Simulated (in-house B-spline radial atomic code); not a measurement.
# Rg⁴⁷⁺: excited configurations

Wanted: excitation energies of Rg⁴⁷⁺ as differences of total energies (ΔSCF).

The numbers are computed with in-house B-spline radial atomic code version 1 (Dirac-Hartree-Fock, average of configuration, Fermi nucleus, basis-set limit), except any that are marked as measured or tabulated.

**1. The system**

* element: roentgenium (Z = 111)
* charge: +47
* electrons: 64
* configuration: [Kr] 4d10 4f14 5s2 5p2
* Hamiltonian: Dirac-Coulomb
* nucleus: Fermi, rms radius 6.052 fm

Outer shells as boxes (Hund's rule):

[Kr] 4d10 4f14 5s2 5p2
```
[Kr] core
4d [↑↓][↑↓][↑↓][↑↓][↑↓]
4f [↑↓][↑↓][↑↓][↑↓][↑↓][↑↓][↑↓]
5s [↑↓]
5p [↑ ][↑ ][  ]
```

The boxes draw the filling by Hund's rule, which heavy ions in jj coupling don't follow; these runs average over all states of the configuration.

The configuration is taken from the isoelectronic series, and need not be the lowest at this charge.

Settings, as recorded:

```ini
Z = 111
electrons = 64.0
configuration = [Kr] 4d10 4f14 5s2 5p2
hamiltonian = dirac
method = hf
spin_polarised = False
nucleus = fermi
rms_radius = 6.0522139476378785
mass_number = 282
atomic_mass = 282.169343
speed_of_light = 137.035999084
```

This reference run was done before. Its total energy is -44929.061323 hartree, and its levels are (the highest eight at most):

```tsv
orbital	occupation	energy (eV)	<r> (bohr)
4p3/2	4	-3718.24	0.2659
4d3/2	4	-3340.40	0.2563
4d5/2	6	-3216.86	0.2668
4f5/2	6	-2729.90	0.2442
4f7/2	8	-2693.32	0.2491
5s1/2	2	-2331.89	0.4305
5p1/2	0.666667	-2222.05	0.4329
5p3/2	1.33333	-1963.33	0.4901
```

**2. Run with [Kr] 4d10 4f14 5s2 5p1 7f1**

The settings differ from step 1 so:

```diff
@@ -2,3 +2,3 @@
 electrons = 64.0
-configuration = [Kr] 4d10 4f14 5s2 5p2
+configuration = [Kr] 4d10 4f14 5s2 5p1 7f1
 hamiltonian = dirac
```

The program writes no log. Results of the run, from its result record (rounded, main fields):

```text
{
  "status": "converged",
  "scf [iteration, energy, orbital gradient]": [
    [1, -44608.4508093, 10.3],
    [2, -44855.0763266, 2.91],
    [3, -44877.3646627, 1.04],
    [4, -44880.2394953, 0.369],
    [5, -44880.5954534, 0.109],
    [6, -44880.6359324, 0.00241],
    [7, -44880.6359447, 5.91e-05],
    [8, -44880.6359447, 3.32e-06],
    [9, -44880.6359447, 4.85e-08]
  ],
  "energy [hartree]": {"total": -44880.6359448, "kinetic": 63776.3159194, "nuclear": -119364.816695, "coulomb": 11293.8695813, "exact_exchange": -586.004750781},
  "breit [hartree]": {"gaunt": 84.31704, "retardation": -8.485941, "frequency_dependence": -2.429679},
  "qed [hartree]": {"uehling": -28.95464, "wichmann_kroll": 1.819927},
  "recoil [hartree]": 0.04339164,
  "orbitals [hartree, bohr; first row names the columns]": [
    ["name", "occ", "eps", "<r>"],
    ["1s1/2", 2.0, -6970.714, 0.0099939],
    ["2s1/2", 2.0, -1473.3647, 0.040966],
    ["2p1/2", 2.0, -1434.4968, 0.031914],
    ["2p3/2", 4.0, -1055.4411, 0.045073],
    ["3s1/2", 2.0, -446.48587, 0.10823],
    ["3p1/2", 2.0, -428.00169, 0.10021],
    ["3p3/2", 4.0, -335.45721, 0.12339],
    ["3d3/2", 4.0, -307.21115, 0.10531],
    ["3d5/2", 6.0, -291.24928, 0.11166],
    ["4s1/2", 2.0, -174.01315, 0.23052],
    ["4p1/2", 2.0, -164.98231, 0.22622],
    ["4p3/2", 4.0, -137.76082, 0.26566],
    ["4d3/2", 4.0, -123.90158, 0.256],
    ["4d5/2", 6.0, -119.35299, 0.26651],
    ["4f5/2", 6.0, -101.48249, 0.24386],
    ["4f7/2", 8.0, -100.13508, 0.24871],
    ["5s1/2", 2.0, -86.468837, 0.42917],
    ["5p1/2", 0.33333, -82.545644, 0.43154],
    ["5p3/2", 0.66667, -72.97182, 0.48826],
    ["7f5/2", 0.42857, -26.958714, 1.2136],
    ["7f7/2", 0.57143, -26.814998, 1.2209]
  ],
  "sum_r [bohr^k]": {"-1": 1076.169, "1": 12.94516, "2": 4.933035},
  "energy_minus_base [hartree]": 48.4253784
}
```

It took 1.1 s on 1 thread, shared host.

energy_minus_base is the energy less that of the reference run.

**3. Run with [Kr] 4d10 4f13 5s2 5p2 7g1**

The settings differ from step 2 so:

```diff
@@ -2,3 +2,3 @@
 electrons = 64.0
-configuration = [Kr] 4d10 4f14 5s2 5p1 7f1
+configuration = [Kr] 4d10 4f13 5s2 5p2 7g1
 hamiltonian = dirac
```

From the record:

```text
{
  "status": "converged",
  "scf [iteration, energy, orbital gradient]": [
    [1, -44585.0769627, 10.6],
    [2, -44832.1695299, 2.85],
    [3, -44851.53891, 1.05],
    [4, -44854.1263404, 0.383],
    [5, -44854.4710963, 0.103],
    [6, -44854.5047619, 0.00231],
    [7, -44854.504772, 6.1e-05],
    [8, -44854.504772, 3.45e-06],
    [9, -44854.504772, 5.22e-08]
  ],
  "energy [hartree]": {"total": -44854.504772, "kinetic": 63770.281427, "nuclear": -119262.34325, "coulomb": 11218.6026861, "exact_exchange": -581.045635064},
  "breit [hartree]": {"gaunt": 84.38753, "retardation": -8.497456, "frequency_dependence": -2.437718},
  "qed [hartree]": {"uehling": -28.96258, "wichmann_kroll": 1.820515},
  "recoil [hartree]": 0.04340436,
  "orbitals [hartree, bohr; first row names the columns]": [
    ["name", "occ", "eps", "<r>"],
    ["1s1/2", 2.0, -6971.7464, 0.0099941],
    ["2s1/2", 2.0, -1474.6516, 0.040969],
    ["2p1/2", 2.0, -1435.7339, 0.031916],
    ["2p3/2", 4.0, -1056.76, 0.045077],
    ["3s1/2", 2.0, -447.94068, 0.10821],
    ["3p1/2", 2.0, -429.45241, 0.1002],
    ["3p3/2", 4.0, -336.88289, 0.12335],
    ["3d3/2", 4.0, -308.6294, 0.10528],
    ["3d5/2", 6.0, -292.66779, 0.11161],
    ["4s1/2", 2.0, -175.09317, 0.23005],
    ["4p1/2", 2.0, -166.0722, 0.2257],
    ["4p3/2", 4.0, -138.68792, 0.26492],
    ["4d3/2", 4.0, -124.82136, 0.25515],
    ["4d5/2", 6.0, -120.23393, 0.26556],
    ["4f5/2", 5.5714, -102.5455, 0.24257],
    ["4f7/2", 7.4286, -101.18126, 0.24734],
    ["5s1/2", 2.0, -87.065394, 0.42776],
    ["5p1/2", 0.66667, -83.021275, 0.42989],
    ["5p3/2", 1.3333, -73.336534, 0.48631],
    ["7g7/2", 0.44444, -24.836479, 1.2324],
    ["7g9/2", 0.55556, -24.793703, 1.2354]
  ],
  "sum_r [bohr^k]": {"-1": 1075.246, "1": 13.14562, "2": 5.143528},
  "energy_minus_base [hartree]": 74.5565511
}
```

It took 1.3 s on 1 thread, shared host.

**4. Configuration [Kr] 4d10 4f14 5s2 5p1 7g1**

The settings differ from step 3 so:

```diff
@@ -2,3 +2,3 @@
 electrons = 64.0
-configuration = [Kr] 4d10 4f13 5s2 5p2 7g1
+configuration = [Kr] 4d10 4f14 5s2 5p1 7g1
 hamiltonian = dirac
```

From the record:

```text
{
  "status": "converged",
  "scf [iteration, energy, orbital gradient]": [
    [1, -44605.3569547, 10.3],
    [2, -44854.2690559, 2.89],
    [3, -44875.3548272, 1.05],
    [4, -44878.1062084, 0.378],
    [5, -44878.4589487, 0.104],
    [6, -44878.4960799, 0.00229],
    [7, -44878.4960902, 6.17e-05],
    [8, -44878.4960902, 3.51e-06],
    [9, -44878.4960902, 4.79e-08]
  ],
  "energy [hartree]": {"total": -44878.4960902, "kinetic": 63774.1686903, "nuclear": -119359.211691, "coulomb": 11292.5734264, "exact_exchange": -586.026515524},
  "breit [hartree]": {"gaunt": 84.31161, "retardation": -8.48498, "frequency_dependence": -2.429763},
  "qed [hartree]": {"uehling": -28.95478, "wichmann_kroll": 1.819936},
  "recoil [hartree]": 0.04339459,
  "orbitals [hartree, bohr; first row names the columns]": [
    ["name", "occ", "eps", "<r>"],
    ["1s1/2", 2.0, -6970.7659, 0.0099939],
    ["2s1/2", 2.0, -1473.419, 0.040966],
    ["2p1/2", 2.0, -1434.5506, 0.031914],
    ["2p3/2", 4.0, -1055.4954, 0.045073],
    ["3s1/2", 2.0, -446.52523, 0.10822],
    ["3p1/2", 2.0, -428.04329, 0.10021],
    ["3p3/2", 4.0, -335.48956, 0.12339],
    ["3d3/2", 4.0, -307.25001, 0.1053],
    ["3d5/2", 6.0, -291.28604, 0.11165],
    ["4s1/2", 2.0, -174.01637, 0.23051],
    ["4p1/2", 2.0, -164.98679, 0.22621],
    ["4p3/2", 4.0, -137.76137, 0.26565],
    ["4d3/2", 4.0, -123.90431, 0.25598],
    ["4d5/2", 6.0, -119.35492, 0.2665],
    ["4f5/2", 6.0, -101.48789, 0.24384],
    ["4f7/2", 8.0, -100.13972, 0.24869],
    ["5s1/2", 2.0, -86.469663, 0.42919],
    ["5p1/2", 0.33333, -82.546588, 0.43157],
    ["5p3/2", 0.66667, -72.975203, 0.48828],
    ["7g7/2", 0.44444, -24.759679, 1.2365],
    ["7g9/2", 0.55556, -24.71789, 1.2395]
  ],
  "sum_r [bohr^k]": {"-1": 1076.118, "1": 12.96494, "2": 5.002402},
  "energy_minus_base [hartree]": 50.5652329
}
```

Run time: 1.2 s. Hardware: 1 thread, shared host.

**5. Configuration [Kr] 4d10 4f14 5s2 5p1 6s1**

The settings differ from step 4 so:

```diff
@@ -2,3 +2,3 @@
 electrons = 64.0
-configuration = [Kr] 4d10 4f14 5s2 5p1 7g1
+configuration = [Kr] 4d10 4f14 5s2 5p1 6s1
 hamiltonian = dirac
```

From the record:

```text
{
  "status": "converged",
  "scf [iteration, energy, orbital gradient]": [
    [1, -44634.4601484, 10.3],
    [2, -44881.5678409, 2.89],
    [3, -44902.8221924, 1.04],
    [4, -44905.5758019, 0.376],
    [5, -44905.9251352, 0.104],
    [6, -44905.9625619, 0.00222],
    [7, -44905.962572, 2.54e-05],
    [8, -44905.962572, 1.5e-06],
    [9, -44905.962572, 6.9e-08]
  ],
  "energy [hartree]": {"total": -44905.962572, "kinetic": 63819.7332204, "nuclear": -119471.619805, "coulomb": 11332.3504684, "exact_exchange": -586.426455876},
  "breit [hartree]": {"gaunt": 84.37022, "retardation": -8.492621, "frequency_dependence": -2.428528},
  "qed [hartree]": {"uehling": -28.97824, "wichmann_kroll": 1.821262},
  "recoil [hartree]": 0.04343883,
  "orbitals [hartree, bohr; first row names the columns]": [
    ["name", "occ", "eps", "<r>"],
    ["1s1/2", 2.0, -6969.9326, 0.009994],
    ["2s1/2", 2.0, -1472.6865, 0.040966],
    ["2p1/2", 2.0, -1433.7847, 0.031915],
    ["2p3/2", 4.0, -1054.7587, 0.045074],
    ["3s1/2", 2.0, -445.8791, 0.10823],
    ["3p1/2", 2.0, -427.37443, 0.10022],
    ["3p3/2", 4.0, -334.84214, 0.1234],
    ["3d3/2", 4.0, -306.58485, 0.10532],
    ["3d5/2", 6.0, -290.62682, 0.11166],
    ["4s1/2", 2.0, -173.45197, 0.23052],
    ["4p1/2", 2.0, -164.40172, 0.22625],
    ["4p3/2", 4.0, -137.19278, 0.26573],
    ["4d3/2", 4.0, -123.32582, 0.25608],
    ["4d5/2", 6.0, -118.78078, 0.2666],
    ["4f5/2", 6.0, -100.90243, 0.24397],
    ["4f7/2", 8.0, -99.556357, 0.24882],
    ["5s1/2", 2.0, -85.99948, 0.42939],
    ["5p1/2", 0.33333, -82.044559, 0.43196],
    ["5p3/2", 0.66667, -72.502434, 0.48924],
    ["6s1/2", 1.0, -52.206269, 0.69707]
  ],
  "sum_r [bohr^k]": {"-1": 1077.132, "1": 12.42862, "2": 3.80222},
  "energy_minus_base [hartree]": 23.0987511
}
```

Wall time 0.94 s (1 thread, shared host).

**6. Run with [Kr] 4d10 4f13 5s2 5p2 5f1**

The settings differ from step 5 so:

```diff
@@ -2,3 +2,3 @@
 electrons = 64.0
-configuration = [Kr] 4d10 4f14 5s2 5p1 6s1
+configuration = [Kr] 4d10 4f13 5s2 5p2 5f1
 hamiltonian = dirac
```

From the record:

```text
{
  "status": "converged",
  "scf [iteration, energy, orbital gradient]": [
    [1, -44619.4531686, 10.6],
    [2, -44861.3457558, 2.87],
    [3, -44883.0763992, 1.03],
    [4, -44885.9588947, 0.366],
    [5, -44886.3315003, 0.109],
    [6, -44886.3705821, 0.00335],
    [7, -44886.3706028, 0.000126],
    [8, -44886.3706028, 1.42e-06],
    [9, -44886.3706028, 4.94e-08]
  ],
  "energy [hartree]": {"total": -44886.3706028, "kinetic": 63800.9649231, "nuclear": -119393.361203, "coulomb": 11287.7310371, "exact_exchange": -581.70535975},
  "breit [hartree]": {"gaunt": 84.40562, "retardation": -8.501233, "frequency_dependence": -2.437188},
  "qed [hartree]": {"uehling": -28.96121, "wichmann_kroll": 1.820432},
  "recoil [hartree]": 0.04340206,
  "orbitals [hartree, bohr; first row names the columns]": [
    ["name", "occ", "eps", "<r>"],
    ["1s1/2", 2.0, -6970.5531, 0.0099941],
    ["2s1/2", 2.0, -1473.4379, 0.040969],
    ["2p1/2", 2.0, -1434.5253, 0.031916],
    ["2p3/2", 4.0, -1055.5448, 0.045077],
    ["3s1/2", 2.0, -446.74873, 0.10822],
    ["3p1/2", 2.0, -428.25653, 0.10021],
    ["3p3/2", 4.0, -335.71145, 0.12337],
    ["3d3/2", 4.0, -307.44253, 0.1053],
    ["3d5/2", 6.0, -291.48591, 0.11163],
    ["4s1/2", 2.0, -174.04259, 0.23016],
    ["4p1/2", 2.0, -165.01769, 0.22583],
    ["4p3/2", 4.0, -137.6735, 0.26512],
    ["4d3/2", 4.0, -123.79747, 0.25541],
    ["4d5/2", 6.0, -119.22011, 0.26585],
    ["4f5/2", 5.5714, -101.51022, 0.2429],
    ["4f7/2", 7.4286, -100.15101, 0.24768],
    ["5s1/2", 2.0, -86.232608, 0.42872],
    ["5p1/2", 0.66667, -82.19698, 0.43098],
    ["5p3/2", 1.3333, -72.58037, 0.48785],
    ["5f5/2", 0.42857, -56.952986, 0.51139],
    ["5f7/2", 0.57143, -56.498644, 0.51665]
  ],
  "sum_r [bohr^k]": {"-1": 1076.426, "1": 12.43949, "2": 3.721358},
  "energy_minus_base [hartree]": 42.6907203
}
```

It took 1.1 s on 1 thread, shared host.

Radial density 4πr²n(r) and radial functions P(r) = rR(r):

```tsv
r (bohr)	4πr²n	4f7/2	5p3/2	5f7/2
0.00105	73.05	0.0000	0.0087	0.0000
0.00156	105.3	0.0000	0.0175	0.0000
0.00230	142.1	0.0000	0.0341	0.0000
0.00341	177.6	0.0000	0.0656	0.0000
0.00505	198.5	0.0001	0.1222	0.0001
0.00747	193.6	0.0004	0.2163	0.0003
0.0111	171.7	0.0015	0.3571	0.0011
0.0164	171.4	0.0061	0.5179	0.0043
0.0242	209.0	0.0230	0.6057	0.0163
0.0358	218.5	0.0803	0.4345	0.0565
0.0531	183.1	0.2498	-0.1381	0.1739
0.0785	214.9	0.6488	-0.7609	0.4405
0.116	194.4	1.3362	-0.4895	0.8507
0.172	148.9	2.0246	0.7865	1.0597
0.255	148.8	2.0176	0.8357	0.3861
0.377	55.70	1.1508	-1.1063	-1.0519
0.558	13.35	0.2960	-1.6496	-1.5945
0.825	0.9083	0.0235	-0.4723	-0.6726
1.22	0.005032	0.0003	-0.0240	-0.0658
1.81	5.905e-07	0.0000	-0.0001	-0.0008
```

On the record's full grid the radial density has clear maxima near r = 0.0061, 0.029, 0.096, 0.21 bohr.

**7. All configurations in order**

| net move | configuration | energy above the reference (eV) | largest <r> (bohr) |
| --- | --- | --- | --- |
| 5p → 6s | [Kr] 4d10 4f14 5s2 5p1 6s1 | 628.55 | 0.697 |
| 4f → 5f | [Kr] 4d10 4f13 5s2 5p2 5f1 | 1161.67 | 0.517 |
| 5p → 7f | [Kr] 4d10 4f14 5s2 5p1 7f1 | 1317.72 | 1.22 |
| 5p → 7g | [Kr] 4d10 4f14 5s2 5p1 7g1 | 1375.95 | 1.24 |
| 4f → 7g | [Kr] 4d10 4f13 5s2 5p2 7g1 | 2028.79 | 1.24 |

Quantum defects of the promoted electron, δ = n − ζ/√(−2ε) with ζ = 48 and ε its orbital energy in hartree:

| promotion | δ |
| --- | --- |
| 5p → 6s | 1.303 |
| 5p → 7f | 0.453 |
| 5p → 7g | 0.176 |
| 4f → 7g | 0.186 |

What this shows: The lowest of them is 5p → 6s at 628.55 eV and the highest 4f → 7g at 2028.79 eV. 1 of them lies more than 2 % above the ionisation threshold that Koopmans' theorem gives (1963.33 eV), where such states can decay by emitting an electron. Two partly filled shells share a symmetry and can mix in the average, which may lower the energy, for: 4f → 5f. These are averages over configurations, without correlation, not spectroscopic levels.
